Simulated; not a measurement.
# Cd2Se3S: from a guess to a relaxed structure, part 3 of 4

Where does this trial cell of Cd2Se3S go when cell and atoms are let free?

DFT PBE, scalar-relativistic, plane waves, PAW. The steps go on from the part before.

## 4. Full relaxation

The end of the coarse run is made exact in the group found at a tolerance of 0.06 Å and reduced to its primitive cell.

The input, input.yaml:

```yaml
crystal:
  lattice:
    - [6.3115164923, 0.0, 0.0]
    - [-3.1557582462, 5.4659336188, 0.0]
    - [0.0, 0.0, 4.3568118364]
  atoms:
    - { symbol: Cd, position: [0.3333333333, 0.6666666667, 0.0] }
    - { symbol: Cd, position: [0.6666666667, 0.3333333333, 0.0] }
    - { symbol: Se, position: [0.5, 0.0, 0.5] }
    - { symbol: Se, position: [0.5, 0.5, 0.5] }
    - { symbol: Se, position: [0.0, 0.5, 0.5] }
    - { symbol: S, position: [0.0, 0.0, 0.0] }
basis:
  ecutwfc: 420
kpoints:
  mp_grid: { grid: [6, 6, 10] }
hamiltonian:
  xc: pbe
scf:
  occupations: { method: gaussian, width: 0.1 }
output:
  forces: true
  stress: true
  eigenvalues: true
  write_density: true
  write_potential: true
  elf: true
  volumetric_format: npy
relax:
  adjacent_minimum: "off"
  f_tol: 0.01
  max_steps: 80
  cell: { stress_tol: 0.05 }
```

Launch:

```console
$ dft run input.yaml --threads 1 --pin off --max-ram 2560MiB --backend cpu --events-out ev --progress --plain --runs-dir out
```

The log of the run:

```text
Warning: RAYON_NUM_THREADS=1 ignored (pool sized by the plan → 1); use --threads N
Engine: dft, aarch64-unknown-linux-gnu
Pseudopotentials: kind: paw
Pseudopotential: Cd, paw, valence charge 20, recommended cutoff 420 eV (normal), Cd.paw
Pseudopotential: Se, paw, valence charge 16, recommended cutoff 420 eV (normal), Se.paw
Pseudopotential: S, paw, valence charge 6, recommended cutoff 420 eV (normal), S.paw
Functional definition: PBE
  parameter kappa = 0.804
  parameter beta = 0.06672455060314922
  exchange = pbe_x(kappa = kappa, mu = beta*pi^2/3)
  correlation = pbe_c(beta = beta)
Crystal: 6 atoms, lattice volume = 150.303 Å³
Basis set: ecut = 420 eV, 2943 PW (Γ), exchange–correlation on 90×90×60 points (8 copies of the dense FFT grid, shifted against one another)
Bands: 57, of which v1, the nominal top of the filled ones, is band 47 counted from 1 (46 counted from 0)
Symmetry: 24 space group operations
Space group: P6/mmm (ITA 191), of the structure as read, at distance tolerance 5.3e-5 Å
k-points: 42 of 360
Non-local potential: Cd, projectors of the file, l = 0: 3, l = 1: 2, l = 2: 2, l = 3: 1
Non-local potential: Se, projectors of the file, l = 0: 2, l = 1: 2, l = 2: 3, l = 3: 1
Non-local potential: S, projectors of the file, l = 0: 2, l = 1: 2, l = 2: 2
PAW form: soft (Blöchl's): semilocal exchange-correlation on the pseudo side does not see the compensation charge
PAW one-centre angular grid: Cd, 590 points (default); XC on 64 Gauss nodes
PAW one-centre angular grid: Se, 590 points (default); XC on 64 Gauss nodes
PAW one-centre angular grid: S, 110 points (default); XC on 64 Gauss nodes
Initial density: superposition of atomic densities (neutral atoms: chi_scale 0, normalization atom), corrected by the library's trained network
Initial wavefunctions: pseudopotential atomic-orbital guess
Functional: x = pbe(κ = 0.804, μ = 0.2195149727645171), c = pbe(β = 0.06672455060314922)
SCF iter   1: F=—  HF=-33815.749168 eV  |F-HF|=—  |Δ(HF+E_count)|=         —  Δρ=5.98e-3  dr2=5.30e-2  ethr=1.77e-3  ⟨swp⟩=6.2  Hψ=8499  notcnv=0  defer=33
preconditioner: auto → LDOS  [metal: Δε(μ)=0.001 eV  Ē_g=10.852 eV  σ=0.100 eV  W_gap=0.01  n_scr=44 (ndim 8)  ℏωp=21.0 eV  f_vac=0.035  D(μ)=11.72/eV (n_scr^D=148)  β→1.0]
SCF iter   2: F=—  HF=-33815.756651 eV  |F-HF|=—  |Δ(HF+E_count)|=   7.48e-3  Δρ=9.34e-3  dr2=1.04e-1  ethr=5.64e-5  ⟨swp⟩=2.0  Hψ=3719  notcnv=0  defer=62
SCF iter   3: F=—  HF=-33815.739962 eV  |F-HF|=—  |Δ(HF+E_count)|=   1.67e-2  Δρ=6.79e-4  dr2=1.37e-3  ethr=5.64e-5  ⟨swp⟩=2.0  Hψ=3171  notcnv=0  defer=62
SCF iter   4: F=—  HF=-33815.739810 eV  |F-HF|=—  |Δ(HF+E_count)|=   1.51e-4  Δρ=2.96e-4  dr2=3.03e-4  ethr=1.46e-6  ⟨swp⟩=2.0  Hψ=2628  notcnv=0  defer=62
SCF iter   5: F=—  HF=-33815.739795 eV  |F-HF|=—  |Δ(HF+E_count)|=   1.48e-5  Δρ=2.21e-4  dr2=1.35e-4  ethr=3.22e-7  ⟨swp⟩=2.0  Hψ=3785  notcnv=0  defer=62
SCF iter   6: F=—  HF=-33815.739780 eV  |F-HF|=—  |Δ(HF+E_count)|=   1.50e-5  Δρ=7.71e-5  dr2=2.93e-5  ethr=1.43e-7  ⟨swp⟩=2.0  Hψ=2701  notcnv=0  defer=62
SCF iter   7: F=—  HF=-33815.739761 eV  |F-HF|=—  |Δ(HF+E_count)|=   1.94e-5  Δρ=4.47e-5  dr2=3.40e-6  ethr=3.12e-8  ⟨swp⟩=1.5  Hψ=2303  notcnv=0  defer=62
SCF iter   8: F=—  HF=-33815.739761 eV  |F-HF|=—  |Δ(HF+E_count)|=   3.52e-7  Δρ=7.92e-6  dr2=3.13e-7  ethr=3.62e-9  ⟨swp⟩=2.0  Hψ=3157  notcnv=0  defer=62
SCF iter   9: F=-33815.739761 eV  HF=-33815.739761 eV  |F-HF|=5.58e-9  |Δ(HF+E_count)|=   1.84e-8  Δρ=2.56e-6  dr2=1.40e-8  ethr=1.06e-10  ⟨swp⟩=12.6  Hψ=14674  notcnv=0
SCF 1 converged in 9 iterations: F = -33815.739761 eV  dr2 = 1.40e-8
relax step   1: F+E_penalty+E_count = -33815.73976074 eV  Δ(F+E_penalty+E_count) = +0.000e0 eV  max|allowed force component| = 2.776e-17 eV/Å  Δτ_max = 0.0000 Å  P = -0.279 GPa  Ω = 150.303 Å³  (9 SCF iters, dr2 threshold 1.00e-7 eV, accepted)
[... from here on, the SCF cycles and remarks between the steps are left out ...]
relax step   2: F+E_penalty+E_count = -33815.86496103 eV  Δ(F+E_penalty+E_count) = -1.252e-1 eV  max|allowed force component| = 2.737e-17 eV/Å  Δτ_max = 0.0000 Å  P = -0.429 GPa  Ω = 148.088 Å³  energy of the carried Pulay correction = +3.642e-4 eV  (8 SCF iters, dr2 threshold 6.00e-7 eV, accepted)
relax step   3: F+E_penalty+E_count = -33816.12885368 eV  Δ(F+E_penalty+E_count) = -2.639e-1 eV  max|allowed force component| = 2.544e-17 eV/Å  Δτ_max = 0.0000 Å  P = -0.217 GPa  Ω = 143.632 Å³  energy of the carried Pulay correction = +1.132e-3 eV  (7 SCF iters, dr2 threshold 6.00e-7 eV, accepted)
relax step   4: F+E_penalty+E_count = -33816.41695624 eV  Δ(F+E_penalty+E_count) = -2.881e-1 eV  max|allowed force component| = 3.701e-17 eV/Å  Δτ_max = 0.0000 Å  P = +0.522 GPa  Ω = 138.966 Å³  energy of the carried Pulay correction = +1.983e-3 eV  (7 SCF iters, dr2 threshold 6.00e-7 eV, accepted)
relax step   5: F+E_penalty+E_count = -33816.64659665 eV  Δ(F+E_penalty+E_count) = -2.296e-1 eV  max|allowed force component| = 5.705e-17 eV/Å  Δτ_max = 0.0000 Å  P = -0.319 GPa  Ω = 139.164 Å³  energy of the carried Pulay correction = +1.920e-3 eV  (6 SCF iters, dr2 threshold 6.00e-7 eV, accepted)
relax step   6: F+E_penalty+E_count = -33816.88899596 eV  Δ(F+E_penalty+E_count) = -2.424e-1 eV  max|allowed force component| = 4.318e-17 eV/Å  Δτ_max = 0.0000 Å  P = +2.156 GPa  Ω = 132.336 Å³  energy of the carried Pulay correction = +3.266e-3 eV  (9 SCF iters, dr2 threshold 6.00e-7 eV, accepted)
relax step   7: F+E_penalty+E_count = -33816.97701403 eV  Δ(F+E_penalty+E_count) = -8.802e-2 eV  max|allowed force component| = 7.247e-17 eV/Å  Δτ_max = 0.0000 Å  P = -0.325 GPa  Ω = 136.265 Å³  energy of the carried Pulay correction = +2.437e-3 eV  (5 SCF iters, dr2 threshold 6.00e-7 eV, accepted)
relax step   8: F+E_penalty+E_count = -33816.97586365 eV  Δ(F+E_penalty+E_count) = +1.150e-3 eV  max|allowed force component| = 4.934e-17 eV/Å  Δτ_max = 0.0000 Å  P = +0.638 GPa  Ω = 134.192 Å³  energy of the carried Pulay correction = +2.850e-3 eV  (6 SCF iters, dr2 threshold 6.00e-7 eV, rejected (line search))
relax step   9: F+E_penalty+E_count = -33816.98022213 eV  Δ(F+E_penalty+E_count) = -3.208e-3 eV  max|allowed force component| = 8.558e-17 eV/Å  Δτ_max = 0.0000 Å  P = -0.024 GPa  Ω = 135.539 Å³  energy of the carried Pulay correction = +2.580e-3 eV  (9 SCF iters, accepted)
relax step  10: F+E_penalty+E_count = -33817.12953919 eV  Δ(F+E_penalty+E_count) = -1.493e-1 eV  max|allowed force component| = 8.558e-17 eV/Å  Δτ_max = 0.0000 Å  P = +1.564 GPa  Ω = 135.539 Å³  stress off target by 4.55e0 GPa  SCF on the basis re-selected at this cell (its energy is not comparable with the rows above)  (8 SCF iters)
relax step  11: F+E_penalty+E_count = -33817.20037859 eV  Δ(F+E_penalty+E_count) = -7.084e-2 eV  max|allowed force component| = 1.634e-16 eV/Å  Δτ_max = 0.0000 Å  P = +1.284 GPa  Ω = 136.889 Å³  energy of the carried Pulay correction = -1.945e-4 eV  (5 SCF iters, dr2 threshold 6.00e-7 eV, accepted)
relax step  12: F+E_penalty+E_count = -33817.27905422 eV  Δ(F+E_penalty+E_count) = -7.868e-2 eV  max|allowed force component| = 1.573e-16 eV/Å  Δτ_max = 0.0000 Å  P = +1.105 GPa  Ω = 138.876 Å³  energy of the carried Pulay correction = -4.735e-4 eV  (6 SCF iters, dr2 threshold 6.00e-7 eV, accepted)
relax step  13: F+E_penalty+E_count = -33817.31611780 eV  Δ(F+E_penalty+E_count) = -3.706e-2 eV  max|allowed force component| = 1.264e-16 eV/Å  Δτ_max = 0.0000 Å  P = +0.317 GPa  Ω = 143.196 Å³  energy of the carried Pulay correction = -1.101e-3 eV  (6 SCF iters, dr2 threshold 6.00e-7 eV, accepted)
relax step  14: F+E_penalty+E_count = -33817.31680057 eV  Δ(F+E_penalty+E_count) = -6.828e-4 eV  max|allowed force component| = 2.035e-16 eV/Å  Δτ_max = 0.0000 Å  P = -0.067 GPa  Ω = 144.066 Å³  energy of the carried Pulay correction = -1.236e-3 eV  (4 SCF iters, dr2 threshold 4.73e-7 eV, accepted)
relax step  15: F+E_penalty+E_count = -33817.31686417 eV  Δ(F+E_penalty+E_count) = -6.360e-5 eV  max|allowed force component| = 9.252e-17 eV/Å  Δτ_max = 0.0000 Å  P = +0.004 GPa  Ω = 143.889 Å³  energy of the carried Pulay correction = -1.209e-3 eV  (4 SCF iters, dr2 threshold 1.85e-8 eV, accepted)
relax step  16: F+E_penalty+E_count = -33817.31808194 eV  Δ(F+E_penalty+E_count) = -1.218e-3 eV  max|allowed force component| = 1.388e-16 eV/Å  Δτ_max = 0.0000 Å  P = +0.010 GPa  Ω = 143.889 Å³  stress off target by 2.06e-2 GPa  SCF on the basis re-selected at this cell (its energy is not comparable with the rows above)  (7 SCF iters)
basis re-selected at this cell: Δ(F+E_penalty+E_count) = -1.218e-3 eV, ΔP = +0.006 GPa vs the last step (what re-selecting the basis moved, of the pressure what is left beyond the Pulay correction that the steps carried, after the strain that the cell walked since its last selection, with what the two solves' SCF thresholds leave and, on support functions, any second-order correction that the steps lacked; it is no measure of the basis error at this ecutwfc). The dense FFT grid was sized anew with the basis: this SCF ran on 36×36×45 points, the steps before it on 36×36×40, so part of this shift can come from that change (see relax.cell in the input reference). This SCF's stress stands 2.06e-2 GPa from its target on what of the cell is left free (relax.cell.stress_tol is 5.00e-2 GPa) and its largest allowed force component is 1.39e-16 eV/Å (relax.f_tol is 1.00e-2 eV/Å): within both
SCF converged after 7 iterations
Free energy (F): -33817.318082 eV
Harris-Foulkes:  -33817.318082 eV  (|F-HF|=1.46e-11)
Internal energy: -33817.311448 eV  (E = F + TS)
E sigma→0 (E₀):  -33817.314765 eV
Entropy (-TS):   -0.006634 eV (-1.106 meV/atom)
Fermi energy:    9.111099 eV
--- Per-component energies (eV) ---
  E_band       = -2101.575616
  E_kinetic    = 1464.728754
  E_local      = -14805.832821  (includes V_loc(G=0)·N_el)
  E_nonlocal   = -1687.057067
  E_hartree    = 7090.921695
  E_xc         = -759.657622
  E_vxc        = -820.392855  (∫ρ·V_xc dr)
  E_paw        = -14503.751571  (= ΣΔE_a)
  E_vpaw       = -434.863137  (= ΣTr[D̂ρ^β])
  E_aug_tail   = -0.001820  (compensation charges beyond the density's cutoff)
  E_ewald      = -10616.660996
  E_smearing   = -0.006634  (= −TS)
  E_closure    = -0.000000  (closes the sum)
  Σ components = -33817.318082   (vs F -33817.318082, Δ=0.00e0)
--- Forces (eV/Å), atoms counted from 1 ---
  atom   1  Cd    -0.00000000     0.00000000    -0.00000000
  atom   2  Cd     0.00000000    -0.00000000     0.00000000
  atom   3  Se    -0.00000000     0.00000000    -0.00000000
  atom   4  Se     0.00000000     0.00000000     0.00000000
  atom   5  Se    -0.00000000    -0.00000000     0.00000000
  atom   6  S     -0.00000000    -0.00000000     0.00000000
  max |Σ_I F_I| component: 1.11e-16 eV/Å
--- Stress (GPa, compression-positive) ---
        0.004213      -0.000000       0.000000
       -0.000000       0.004213       0.000000
        0.000000       0.000000       0.020619
  P = ⅓ Tr σ = 0.0097 GPa (0.097 kbar)
--- Band table (eV; the first three rows and the last of 42) ---
  k-point 0: bands = ["-93.4853", "-93.4829", "-54.5579", "-54.5579", "-54.5487", "-54.5454", "-54.5377", "-54.5377", "-39.4177", "-39.4044", "-39.4044", "-39.3695", "-39.3695", "-39.3427", "-39.2424", "-39.2239", "-39.2239", "-39.1570", "-39.1570", "-39.1499", "-39.1357", "-39.1170", "-39.1170", "-6.8617", "-2.6926", "-2.3517", "-2.3517", "0.4765", "0.4818", "0.4818", "0.4832", "0.4832", "0.5660", "0.5660", "0.5741", "0.8188", "0.8188", "1.4867", "3.8691", "4.3407", "4.3407", "5.8061", "7.3720", "7.3720", "8.3568", "8.4465", "8.4465", "11.2096", "11.2096", "11.6185", "12.5060", "12.5307", "12.9176", "13.8104", "13.8104", "15.2786", "15.2786"]
[... 3 lines left out ...]
--- Relaxed structure (14 steps of the walk, 13 accepted, 2 SCFs on fresh bases) ---
  F+E_penalty+E_count = -33817.31808194 eV   max|allowed force component| = 1.388e-16 eV/Å   (the final SCF, on the basis selected at the relaxed cell)
  cell:  # Å, volume = 143.8885 Å³
    - [5.237371353973241, 2.3954474186325066e-11, 2.5702928066457545e-17]
    - [-2.6186856770073663, 4.535696641581752, -1.2851464033330574e-17]
    - [1.7742617224568e-17, 8.370874393943618e-33, 6.057157192294767]
  atoms:
    - { symbol: Cd, position: [0.33333333333333337, 0.6666666666666667, 6.8890481833034265e-34] }
    - { symbol: Cd, position: [0.6666666666666669, 0.3333333333333333, -3.851859888774472e-34] }
    - { symbol: Se, position: [0.5, 4.128416149005171e-28, 0.49999999999999994] }
    - { symbol: Se, position: [0.5, 0.5000000000000001, 0.49999999999999994] }
    - { symbol: Se, position: [-1.6938475453970838e-18, 0.49999999999999994, 0.49999999999999994] }
    - { symbol: S, position: [-1.4442846302515898e-35, -2.219325113154382e-34, -1.5828155322957142e-37] }
```

It took 7.3 min on 1 thread of Arm Neoverse V1, shared host; peak memory 0.59 GiB.

Step by step:

```csv
step,energy from step 1 (eV/cell),largest force component (eV/Å),pressure (GPa),volume (Å³)
1,0.0000,0.0000,-0.28,150.30
2,-0.1252,0.0000,-0.43,148.09
3,-0.3891,0.0000,-0.22,143.63
4,-0.6772,0.0000,0.52,138.97
5,-0.9068,0.0000,-0.32,139.16
6,-1.1492,0.0000,2.16,132.34
7,-1.2373,0.0000,-0.33,136.27
8,-1.2361,0.0000,0.64,134.19
9,-1.2405,0.0000,-0.02,135.54
10,-1.3898,0.0000,1.56,135.54
11,-1.4606,0.0000,1.28,136.89
12,-1.5393,0.0000,1.10,138.88
13,-1.5764,0.0000,0.32,143.20
14,-1.5770,0.0000,-0.07,144.07
15,-1.5771,0.0000,0.00,143.89
16,-1.5783,0.0000,0.01,143.89
```

Step 1 is the start. Steps 10, 16 each repeat the geometry before them on a plane-wave basis chosen anew, so the energy can jump there without any move. Step 8 was tried and not accepted.

|  | before | after | change |
| --- | --- | --- | --- |
| a (Å) | 6.312 | 5.237 | -17.0 % |
| b (Å) | 6.312 | 5.237 | -17.0 % |
| c (Å) | 4.357 | 6.057 | +39.0 % |
| volume (Å³/atom) | 25.05 | 23.98 | -4.3 % |
| shortest distance (Å) | 2.840 | 2.619 | -7.8 % |
| space group (0.01 Å) | P6/mmm | P6/mmm | same |

Forces and stress were held to the start's 24 operations: a distortion of lower symmetry was not tested.

Density in a lattice plane of the grid's cell (edges 5.24 and 5.24 Å, at 0.000 of the third edge), which holds Cd and S.

Values in e/Å³, 12 rows by 12 columns:
```
 0.90  0.86  0.33  0.15  0.19  0.32  0.31  0.18  0.15  0.32  0.85  0.93
 0.68  0.33  0.18  0.33  1.40  2.61  1.23  0.30  0.17  0.32  0.66  0.85
 0.22  0.15  0.33  2.78 12.19 11.64  2.59  0.31  0.15  0.21  0.32  0.32
 0.12  0.19  1.40 12.19 26.59 12.19  1.40  0.19  0.12  0.15  0.17  0.15
 0.14  0.32  2.61 11.64 12.19  2.79  0.34  0.14  0.19  0.31  0.30  0.18
 0.15  0.31  1.23  2.59  1.40  0.34  0.17  0.34  1.40  2.59  1.23  0.31
 0.14  0.18  0.30  0.31  0.19  0.14  0.34  2.79 12.19 11.64  2.61  0.32
 0.12  0.15  0.17  0.15  0.12  0.19  1.40 12.19 26.59 12.19  1.40  0.19
 0.22  0.32  0.32  0.21  0.15  0.31  2.59 11.64 12.19  2.78  0.33  0.15
 0.68  0.85  0.66  0.32  0.17  0.30  1.23  2.61  1.40  0.33  0.18  0.33
 0.90  0.93  0.85  0.32  0.15  0.18  0.31  0.32  0.19  0.15  0.33  0.86
-0.01  0.90  0.68  0.22  0.12  0.14  0.15  0.14  0.12  0.22  0.68  0.90
```
Columns run along the first of these edges and rows up along the second, over one cell in 12 and 12 even steps from the bottom left corner. Atoms in the plane (fractional): Cd at (0.33, 0.67), Cd at (0.67, 0.33), S at (1.00, 1.00).

ELF in the same plane.

Ten even steps from ' ' (0.02) to '@' (0.90):
```
..==##%%%%**--::................::--**%%%%##--  
**%%%%%%**--::......::::::......::==##%%%%##**++
%%%%##++--......::--------::....::==##%%%%%%%%%%
%%**==::....::--==++++==--::....::==**##%%%%%%%%
++--::....::==++######++==::....::--++**######**
::::....::==**%%@@@@##++--::....::::----====----
::....::--++##@@@@%%**==--......::::..........::
......::==++##%%%%**==--::......................
......::==++****++==--::..........::::::::......
......::--======--::..........::--======--::....
........::::::::..........::--==++****++==::....
........................::--==**%%%%##++==::....
::::..........::::......--==**%%@@@@##++--::....
::----====----::::....::--++##@@@@%%**==::....::
++**######**++--::....::==++######++==::....::--
%%%%%%%%%%##**==::....::--==++++==--::....::==**
%%%%%%%%%%%%##==::....::--------::......--++##%%
**++**##%%%%##==::......::::::......::--**%%%%%%
..  --##%%%%**--::................::--**%%%%##==
    ==%%%%##++--::..............::--++##%%%%==  
```
Columns run along the first of these edges and rows up along the second, over one cell in 24 and 20 even steps from the bottom left corner. Atoms in the plane (fractional): Cd at (0.33, 0.67), Cd at (0.67, 0.33), S at (1.00, 1.00).

Both are smooth fields of the valence electrons: close to the nuclei they are not physical.

Maxima of ELF outside the ion cores: 0.93 beside S, off the lines to its neighbours, 1.0 Å from S; 0.88 beside Se, off the lines to its neighbours, 0.9 Å from Se.

(Part 3 of 4 ends here.)
